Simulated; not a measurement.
# An S vacancy in spinel MgIn2S4, 55 atoms, charge +2, part 3 of 3

PAW. Earlier steps stand in the parts before.

### 4 r²SCAN single point

in.yaml

```yaml
crystal:
  lattice:
    - [10.758524, 0.000000, 0.000000]
    - [0.000000, 10.758524, 0.000000]
    - [0.000000, 0.000000, 10.758524]
  atoms:
    - { symbol: Mg, position: [0.866017, 0.371307, 0.379401] }
    - { symbol: Mg, position: [0.371229, 0.865798, 0.379414] }
    - { symbol: Mg, position: [0.371168, 0.371266, 0.884301] }
    - { symbol: Mg, position: [0.126996, 0.127084, 0.124367] }
    - { symbol: Mg, position: [0.884574, 0.884520, 0.866075] }
    - { symbol: Mg, position: [0.707652, 0.707623, 0.041645] }
    - { symbol: Mg, position: [0.626163, 0.126721, 0.623269] }
    - { symbol: Mg, position: [0.126683, 0.626128, 0.623209] }
    - { symbol: In, position: [0.496942, 0.995270, 0.996370] }
    - { symbol: In, position: [0.750057, 0.242631, 0.000127] }
    - { symbol: In, position: [0.753179, 0.994905, 0.252666] }
    - { symbol: In, position: [0.995291, 0.496948, 0.996409] }
    - { symbol: In, position: [0.242662, 0.750086, 0.000076] }
    - { symbol: In, position: [0.001639, 0.001585, 0.497218] }
    - { symbol: In, position: [0.497565, 0.497530, 0.532619] }
    - { symbol: In, position: [0.249587, 0.249563, 0.500569] }
    - { symbol: In, position: [0.218025, 0.498109, 0.252643] }
    - { symbol: In, position: [0.498142, 0.217952, 0.252566] }
    - { symbol: In, position: [0.750029, 0.750001, 0.507273] }
    - { symbol: In, position: [0.252185, 0.001645, 0.748231] }
    - { symbol: In, position: [0.753661, 0.497244, 0.755258] }
    - { symbol: In, position: [0.994923, 0.753114, 0.252576] }
    - { symbol: In, position: [0.001666, 0.252161, 0.748203] }
    - { symbol: In, position: [0.497249, 0.753609, 0.755232] }
    - { symbol: S, position: [0.506880, 0.988451, 0.242073] }
    - { symbol: S, position: [0.736420, 0.238594, 0.242923] }
    - { symbol: S, position: [0.507951, 0.238561, 0.013780] }
    - { symbol: S, position: [0.741309, 0.994669, 0.008133] }
    - { symbol: S, position: [0.988518, 0.506908, 0.242054] }
    - { symbol: S, position: [0.238596, 0.736432, 0.242854] }
    - { symbol: S, position: [0.994746, 0.741320, 0.008061] }
    - { symbol: S, position: [0.238546, 0.507989, 0.013797] }
    - { symbol: S, position: [0.012323, 0.012290, 0.737272] }
    - { symbol: S, position: [0.244888, 0.244853, 0.742013] }
    - { symbol: S, position: [0.008402, 0.244500, 0.504930] }
    - { symbol: S, position: [0.244599, 0.008379, 0.504904] }
    - { symbol: S, position: [0.264166, 0.264106, 0.255563] }
    - { symbol: S, position: [0.494131, 0.263463, 0.486995] }
    - { symbol: S, position: [0.263502, 0.494046, 0.487053] }
    - { symbol: S, position: [0.507837, 0.507807, 0.761938] }
    - { symbol: S, position: [0.741700, 0.741697, 0.756516] }
    - { symbol: S, position: [0.507918, 0.736035, 0.511487] }
    - { symbol: S, position: [0.736058, 0.507870, 0.511497] }
    - { symbol: S, position: [0.756181, 0.756141, 0.259096] }
    - { symbol: S, position: [0.995160, 0.995086, 0.256605] }
    - { symbol: S, position: [0.990694, 0.757863, 0.494874] }
    - { symbol: S, position: [0.757859, 0.990711, 0.494949] }
    - { symbol: S, position: [0.757663, 0.255047, 0.759222] }
    - { symbol: S, position: [0.995484, 0.492828, 0.754719] }
    - { symbol: S, position: [0.990693, 0.254995, 0.992419] }
    - { symbol: S, position: [0.756304, 0.490351, 0.994396] }
    - { symbol: S, position: [0.255051, 0.757663, 0.759159] }
    - { symbol: S, position: [0.492841, 0.995455, 0.754681] }
    - { symbol: S, position: [0.490376, 0.756250, 0.994376] }
    - { symbol: S, position: [0.254980, 0.990770, 0.992451] }
  symmetry: { detect: false }
kpoints:
  mp_grid: { grid: [1, 1, 1], shift: [0.25, 0.25, 0.25] }
hamiltonian:
  xc: r2scan
total_charge: 2
scf:
  occupations: { method: fermi_dirac, width: 0.01 }
output:
  forces: true
  eigenvalues: true
  populations: true
  charged_corrections: { epsilon: 13 }
  eigenstates: { kpoints: [[0.25, 0.25, 0.25]], e_range: [-6.0, 6.0], localisation: true }
```

Started as:

```sh
dft run in.yaml --threads 4 --pin off --max-ram 42750MiB --runs-dir r --events-out ev --progress --plain --backend cuda --devices 0, --max-vram 37GiB
```

Standard output:

```text
Pseudopotentials: kind: paw
Functional definition: r2SCAN
  parameter k0 = 0.174
  parameter k1 = 0.065
  parameter a1 = 4.9479
  exchange = r2scan_x(k0 = k0, k1 = k1, a1 = a1)
  correlation = r2scan_c
Crystal: 55 atoms, lattice volume = 1245.254 Å³
Basis set: ecut = 500 eV, 31463 PW (Γ), exchange–correlation on 320×320×320 points (64 copies of the dense FFT grid, shifted against one another)
Bands: 291, of which v1, the nominal top of the filled ones, is band 236 counted from 1 (235 counted from 0)
Symmetry: 1 space group operations
k-points: 1
Non-local potential: Mg, projectors of the file, l = 0: 3, l = 1: 2, l = 2: 1
Non-local potential: In, projectors of the file, l = 0: 2, l = 1: 2, l = 2: 2, l = 3: 2
Non-local potential: S, projectors of the file, l = 0: 2, l = 1: 2, l = 2: 2
PAW form: soft (Blöchl's): semilocal exchange-correlation on the pseudo side does not see the compensation charge
PAW frozen core: Mg, regenerated for the run's functional (the file was generated under x = pbe(κ = 0.804, μ = 0.2195149727645171), c = pbe(β = 0.06672455060314922))
PAW frozen core: In, regenerated for the run's functional (the file was generated under x = pbe(κ = 0.804, μ = 0.2195149727645171), c = pbe(β = 0.06672455060314922))
PAW frozen core: S, regenerated for the run's functional (the file was generated under x = pbe(κ = 0.804, μ = 0.2195149727645171), c = pbe(β = 0.06672455060314922))
PAW one-centre angular grid: Mg, 302 points (default); XC on 224 Gauss nodes
PAW one-centre angular grid: In, 590 points (default); XC on 289 of its mesh's 2783 points in the sphere
PAW one-centre angular grid: S, 302 points (default); XC on 160 Gauss nodes
Initial density: superposition of atomic densities (neutral atoms scaled as one to the charged cell's electrons: chi_scale 0, normalization atom), corrected by the library's trained network
Initial wavefunctions: pseudopotential atomic-orbital guess
Functional: x = r2scan, c = r2scan; τ floored in thin density (d = 2e-4 eV/Å³)
SCF iter   1: F=—  HF=-133350.733096 eV  |F-HF|=—  |Δ(HF+E_count)|=         —  Δρ=1.36e-2  dr2=1.65e0  dr2_τ=2.16e-1  ethr=1.77e-3  ⟨swp⟩=6.0  Hψ=1122  notcnv=0  defer=35
preconditioner: auto → Resta (q_TF=auto, 2.321 Å⁻¹)  ε∞=3.3  [insulator: Δε(μ)=2.552 eV  Ē_g=13.931 eV  σ=0.010 eV  W_gap=1.00  n_scr=250 (ndim 8)  ℏωp=21.3 eV  f_vac=0.047  D(μ)=0.00/eV (n_scr^D=0)  ε∞_Penn≈3.3]
SCF iter   2: F=—  HF=-133350.674101 eV  |F-HF|=—  |Δ(HF+E_count)|=   5.90e-2  Δρ=5.29e-3  dr2=2.32e-1  dr2_τ=8.47e-3  ethr=3.49e-4  ⟨swp⟩=2.0  Hψ=567  notcnv=0  defer=51
SCF iter   3: F=—  HF=-133350.638771 eV  |F-HF|=—  |Δ(HF+E_count)|=   3.53e-2  Δρ=1.25e-3  dr2=1.77e-2  dr2_τ=5.93e-4  ethr=4.91e-5  ⟨swp⟩=3.0  Hψ=474  notcnv=0  defer=51
SCF iter   4: F=—  HF=-133350.644304 eV  |F-HF|=—  |Δ(HF+E_count)|=   5.53e-3  Δρ=2.36e-4  dr2=1.15e-3  dr2_τ=3.75e-5  ethr=3.74e-6  ⟨swp⟩=2.0  Hψ=476  notcnv=0  defer=51
SCF iter   5: F=—  HF=-133350.643235 eV  |F-HF|=—  |Δ(HF+E_count)|=   1.07e-3  Δρ=7.56e-5  dr2=1.70e-4  dr2_τ=4.27e-6  ethr=2.43e-7  ⟨swp⟩=2.0  Hψ=337  notcnv=0  defer=51
SCF iter   6: F=—  HF=-133350.643380 eV  |F-HF|=—  |Δ(HF+E_count)|=   1.46e-4  Δρ=3.07e-5  dr2=3.30e-5  dr2_τ=1.45e-6  ethr=3.61e-8  ⟨swp⟩=2.0  Hψ=356  notcnv=0  defer=51
SCF iter   7: F=—  HF=-133350.644407 eV  |F-HF|=—  |Δ(HF+E_count)|=   1.03e-3  Δρ=1.11e-5  dr2=3.80e-6  dr2_τ=7.74e-8  ethr=6.99e-9  ⟨swp⟩=2.0  Hψ=384  notcnv=0  defer=51
SCF iter   8: F=—  HF=-133350.644414 eV  |F-HF|=—  |Δ(HF+E_count)|=   6.78e-6  Δρ=3.29e-6  dr2=2.97e-7  dr2_τ=1.61e-8  ethr=8.05e-10  ⟨swp⟩=2.0  Hψ=333  notcnv=0  defer=51
SCF iter   9: F=-133350.644415 eV  HF=-133350.644415 eV  |F-HF|=3.53e-8  |Δ(HF+E_count)|=   5.92e-7  Δρ=1.15e-6  dr2=2.97e-8  dr2_τ=1.67e-9  ethr=2.12e-11  ⟨swp⟩=14.0  Hψ=1655  notcnv=0
SCF 1 converged in 9 iterations: F = -133350.644415 eV  dr2 = 2.97e-8
NSCF: frozen V_eff on 1 k-points
SCF converged after 9 iterations
Free energy (F): -133350.644415 eV
Harris-Foulkes:  -133350.644415 eV  (|F-HF|=3.53e-8)
Internal energy: -133350.644415 eV  (E = F + TS)
E sigma→0 (E₀):  -133350.644415 eV
Fermi energy:    6.756029 eV
--- Per-component energies (eV) ---
  E_band       = -4069.188376
  E_kinetic    = 7812.914796
  E_local      = -40464.202116  (includes V_loc(G=0)·N_el)
  E_nonlocal   = 7561.202776
  E_hartree    = 15637.043719
  E_xc         = -6250.185192
  E_vxc        = -4909.080555  (∫ρ·V_xc dr)
  E_paw        = -88283.962643  (= ΣΔE_a)
  E_vpaw       = -5612.339991  (= ΣTr[D̂ρ^β])
  E_aug_tail   = 0.000144  (compensation charges beyond the density's cutoff)
  E_vtau       = 268.225192  (kinetic-family band-sum trace: ∫τ·v_τ [+ j·A + Jᵃ·Aᵃ] dr)
  E_ewald      = -29375.292197
  E_core_change = 11.836299  (= ΣΔE_core)
  E_smearing   = -0.000000  (= −TS)
  E_closure    = -0.000000  (closes the sum)
  E_deformation_potential = 25.293455  (in the stress; not in F)
  Σ components = -133350.644415   (vs F -133350.644415, Δ=0.00e0)
--- Forces (eV/Å), atoms counted from 1 ---
  atom   1  Mg    -0.01309746     0.01350587    -0.01994296
  atom   2  Mg     0.01898955    -0.00251309    -0.02161891
  atom   3  Mg     0.01543821     0.01143156     0.01789327
  atom   4  Mg    -0.00766419    -0.01007692    -0.00714537
  atom   5  Mg     0.00740780     0.01153176    -0.00580156
  atom   6  Mg    -0.05601949    -0.05442022     0.06249626
  atom   7  Mg     0.00181912    -0.00761602     0.00448318
  atom   8  Mg    -0.00762850     0.00370762     0.00674757
  atom   9  In    -0.00393619     0.00806296     0.01606642
  atom  10  In    -0.00317792     0.01558001     0.00655914
  atom  11  In    -0.00928283     0.00725458     0.00313918
  atom  12  In     0.00841641    -0.00545888     0.01188528
  atom  13  In     0.01719054    -0.00127165     0.00529045
  atom  14  In    -0.00148459    -0.00254590     0.00706135
  atom  15  In    -0.00091241    -0.00390068    -0.03934040
  atom  16  In    -0.00260287    -0.00770686     0.00375481
  atom  17  In     0.03724629    -0.00347569    -0.00002131
  atom  18  In    -0.00420678     0.03617798     0.00485416
  atom  19  In    -0.00395968    -0.00335854    -0.01916014
  atom  20  In    -0.01006407    -0.00029121     0.00430892
  atom  21  In    -0.00949517    -0.00838653    -0.00795244
  atom  22  In     0.00609496    -0.00366197     0.00544682
  atom  23  In    -0.00137602    -0.01010757     0.00706197
  atom  24  In    -0.00836835    -0.00791007    -0.00639337
  atom  25  S     -0.07523011    -0.03093284     0.08717989
  atom  26  S      0.06810417     0.07752332     0.07367194
  atom  27  S     -0.07694269     0.08196510    -0.06988051
  atom  28  S      0.07698405    -0.04012472    -0.07703787
  atom  29  S     -0.02935958    -0.07769015     0.08851521
  atom  30  S      0.07654536     0.06124890     0.07583455
  atom  31  S     -0.04127023     0.07463689    -0.07429955
  atom  32  S      0.08212687    -0.07839839    -0.06766341
  atom  33  S     -0.08715756    -0.08680000     0.08972405
  atom  34  S      0.07871341     0.08041699     0.07269006
  atom  35  S     -0.08002828     0.09037194    -0.08041281
  atom  36  S      0.08516059    -0.08037542    -0.07687874
  atom  37  S     -0.06237463    -0.05707575    -0.07415757
  atom  38  S      0.08271159    -0.05852023     0.05729296
  atom  39  S     -0.06171972     0.08790354     0.05555102
  atom  40  S     -0.08488533    -0.08453716     0.03083488
  atom  41  S      0.08017612     0.07876692     0.03348227
  atom  42  S     -0.07779395     0.06538148    -0.07682252
  atom  43  S      0.06928448    -0.07639375    -0.07684704
  atom  44  S     -0.07090852    -0.07041185    -0.07912634
  atom  45  S      0.06628564     0.06907696    -0.06054709
  atom  46  S      0.08131432    -0.08553141     0.07316911
  atom  47  S     -0.08126287     0.07696926     0.07018474
  atom  48  S     -0.07745784    -0.06701153    -0.08500298
  atom  49  S      0.06381349     0.06677513    -0.06914625
  atom  50  S      0.08391389    -0.07025494     0.07596826
  atom  51  S     -0.06847371     0.08291699     0.06060029
  atom  52  S     -0.06715613    -0.07923998    -0.08370038
  atom  53  S      0.06664230     0.06239862    -0.06582308
  atom  54  S      0.07963248    -0.06628627     0.05944683
  atom  55  S     -0.06861321     0.07878426     0.07346692
  max |Σ_I F_I| component: 1.02e-4 eV/Å
--- Charged-cell corrections in eV (Makov–Payne, q = +2.000 e, ε = 13.000) ---
  F (periodic)     = -133350.644415  (uncorrected; the corrections below are reported, never added to it)
  E_corr1          = +0.584239  (monopole, q²α_M/2εL)
  F Makov-Payne    = -133350.060176  (F + E_corr1; no measured alignment; for a localised charge, not one spread in a band: unchecked)
--- Band table (eV) ---
  k-point 0: bands = ["-72.3175", "-71.9482", "-71.9344", "-71.9323", "-71.9262", "-71.9223", "-71.9205", "-71.8381", "-37.4584", "-37.3960", "-37.3934", "-37.0540", "-37.0476", "-37.0446", "-37.0396", "-37.0375", "-37.0343", "-37.0329", "-37.0322", "-37.0314", "-37.0293", "-37.0289", "-37.0273", "-37.0256", "-37.0232", "-37.0227", "-37.0213", "-37.0175", "-37.0158", "-36.9484", "-36.9473", "-36.9267", "-9.1044", "-9.0947", "-9.0596", "-9.0163", "-8.9961", "-8.9454", "-8.8974", "-8.8495", "-8.8295", "-8.8264", "-8.8179", "-8.7952", "-8.7400", "-8.7361", "-8.7155", "-8.7123", "-8.6812", "-8.6676", "-8.6614", "-8.6319", "-8.6097", "-8.5985", "-8.5970", "-8.5801", "-8.5741", "-8.5634", "-8.5518", "-8.5465", "-8.5415", "-8.4888", "-8.4869", "-8.4683", "-8.4597", "-8.4499", "-8.4414", "-8.4395", "-8.4246", "-8.4152", "-8.4138", "-8.4035", "-8.4018", "-8.3904", "-8.3892", "-8.3839", "-8.3716", "-8.3709", "-8.3648", "-8.3607", "-8.3551", "-8.3525", "-8.3522", "-8.3492", "-8.3372", "-8.3284", "-8.3010", "-8.3005", "-8.2776", "-8.2724", "-8.2661", "-8.2653", "-8.2601", "-8.2572", "-8.2476", "-8.2454", "-8.2440", "-8.2434", "-8.2380", "-8.2362", "-8.2311", "-8.2181", "-8.2175", "-8.2127", "-8.2118", "-8.2093", "-8.2085", "-8.2008", "-8.1974", "-8.1801", "-8.1788", "-8.1671", "-7.6179", "-7.3867", "-7.3516", "-7.3036", "-6.9925", "-6.9798", "-6.9207", "-6.7491", "-6.5397", "-6.5116", "-6.4710", "-6.3951", "-6.2634", "-6.1838", "-6.1667", "-6.1075", "-6.0798", "-6.0417", "-6.0012", "-5.8851", "-5.8084", "-5.7902", "-5.6469", "-5.6186", "-5.5258", "-5.5176", "-5.4966", "-5.4488", "-5.4340", "-5.4115", "-5.3545", "0.1852", "0.2426", "0.3005", "0.4440", "0.4455", "0.4775", "0.4964", "0.5392", "0.5678", "0.6468", "0.7781", "0.8036", "0.8699", "1.0222", "1.0908", "1.1251", "1.3340", "1.7538", "1.7893", "1.7914", "1.8778", "1.9832", "2.1469", "2.1490", "2.2574", "2.3085", "2.4060", "2.4253", "2.4756", "2.5160", "2.6137", "2.7304", "2.7935", "2.8795", "2.9127", "2.9479", "3.0019", "3.0432", "3.1338", "3.1783", "3.1809", "3.2313", "3.2897", "3.3125", "3.3567", "3.4456", "3.5227", "3.5243", "3.5656", "3.6678", "3.6918", "3.8756", "3.9052", "3.9634", "3.9731", "3.9760", "4.0212", "4.0720", "4.0864", "4.1196", "4.1661", "4.2086", "4.2328", "4.3362", "4.3515", "4.4465", "4.4598", "4.4862", "4.4876", "4.5311", "4.6046", "4.6618", "4.7079", "4.7081", "4.7731", "4.7830", "4.8926", "4.8981", "4.9271", "4.9388", "4.9746", "5.0103", "5.0413", "5.0910", "5.1263", "5.1387", "5.2355", "5.2462", "5.3586", "5.3870", "5.4151", "5.4419", "5.4772", "8.0345", "8.3234", "8.4041", "8.4862", "8.9048", "8.9611", "9.0320", "9.1036", "9.1139", "9.1642", "9.2822", "9.3172", "9.3605", "9.3674", "9.5831", "9.6118", "10.0278", "10.3711", "10.5639", "10.7094", "10.9342", "10.9570", "10.9973", "11.0888", "11.1007", "11.1403", "11.2263", "11.2581", "11.2874", "11.3635", "11.4832", "11.4906", "11.6504", "11.7160", "11.8315", "11.8468", "11.9328", "11.9814", "12.0324", "12.1300", "12.1439", "12.1864", "12.2371", "12.2859", "12.3311", "12.3513", "12.4485", "12.5399", "12.6055", "12.6130", "12.6543", "12.7073", "12.7844", "12.8019", "12.8985"]
--- Löwdin populations: 55 sites ---
  site symbol       q [e]
     0     Mg      8.5207
     1     Mg      8.5207
     2     Mg      8.5210
     3     Mg      8.5224
     4     Mg      8.5274
     5     Mg      8.5031
     6     Mg      8.5235
     7     Mg      8.5235
     8     In     12.4060
     9     In     12.3809
    10     In     12.4045
    11     In     12.4061
    12     In     12.3809
    13     In     12.4014
    14     In     12.3814
    15     In     12.3947
    16     In     12.3781
    17     In     12.3780
    18     In     12.3808
    19     In     12.3971
    20     In     12.4028
    21     In     12.4045
    22     In     12.3971
    23     In     12.4028
    24      S      6.5572
    25      S      6.5466
    26      S      6.5480
    27      S      6.6357
    28      S      6.5572
    29      S      6.5467
    30      S      6.6356
    31      S      6.5481
    32      S      6.5697
    33      S      6.5787
    34      S      6.5775
    35      S      6.5776
    36      S      6.5198
    37      S      6.5181
    38      S      6.5179
    39      S      6.5551
    40      S      6.6397
    41      S      6.5483
    42      S      6.5483
    43      S      6.5672
    44      S      6.5679
    45      S      6.5688
    46      S      6.5689
    47      S      6.5705
    48      S      6.5668
    49      S      6.5685
    50      S      6.5661
    51      S      6.5704
    52      S      6.5667
    53      S      6.5662
    54      S      6.5685
  spilling = 0.004234 (of n_electrons = 472.000000)
```

Wall time 6.3 s (1 × NVIDIA H100 80GB HBM3 with 4 threads of AMD EPYC 7R13, shared host); peak host memory 3.1 GiB.

Spacing of the frontier levels at the single k point (¼, ¼, ¼): 2.56 eV (5.477 to 8.035 eV).

The states next to the gap (eigenstates.tsv), from the top filled level:

| level (eV) | spin | filling | atoms sharing it | main element | its share | largest atom |
| --- | --- | --- | --- | --- | --- | --- |
| -0.24 | both | 2.00 | 21.6 | S | 0.90 | – |
| -0.23 | both | 2.00 | 22.7 | S | 0.91 | – |
| -0.12 | both | 2.00 | 24.3 | S | 0.91 | – |
| -0.09 | both | 2.00 | 21.6 | S | 0.91 | S34 (0.11) |
| -0.06 | both | 2.00 | 23.4 | S | 0.91 | – |
| -0.04 | both | 2.00 | 26.2 | S | 0.91 | – |
| 0.00 | both | 2.00 | 15.3 | S | 0.91 | S41 (0.13) |
| 2.56 | both | 0.00 | 35.5 | S | 0.52 | – |

On these atoms r²SCAN leaves forces up to 0.15 eV/Å (on S33), as they were relaxed at another level of theory (and may have been on other k points).

### 5 What came out

What follows sums up all 3 parts.

```
             level         time  top filled to lowest empty (eV)
PBEsol, relaxation   14 s (GPU)                             2.07
             HSE06   31 s (GPU)                             3.11
            r²SCAN  6.3 s (GPU)                             2.56
```

```
     quantity                              value
   relaxation  12 recorded steps, 1.66 eV gained
largest shift                       1.57 Å (Mg6)
```

The relaxation lowers the energy by 1.66 eV; the largest shift is 1.57 Å (Mg6). At the same k points, PBEsol gives a spacing 1.04 eV smaller and r²SCAN gives a spacing 0.55 eV smaller than the 3.11 eV of HSE06. In a defect cell this spacing can involve defect levels, so it need not be the gap. The HSE06 single point took about 4.9 times as long as the r²SCAN one on the same kind of device.
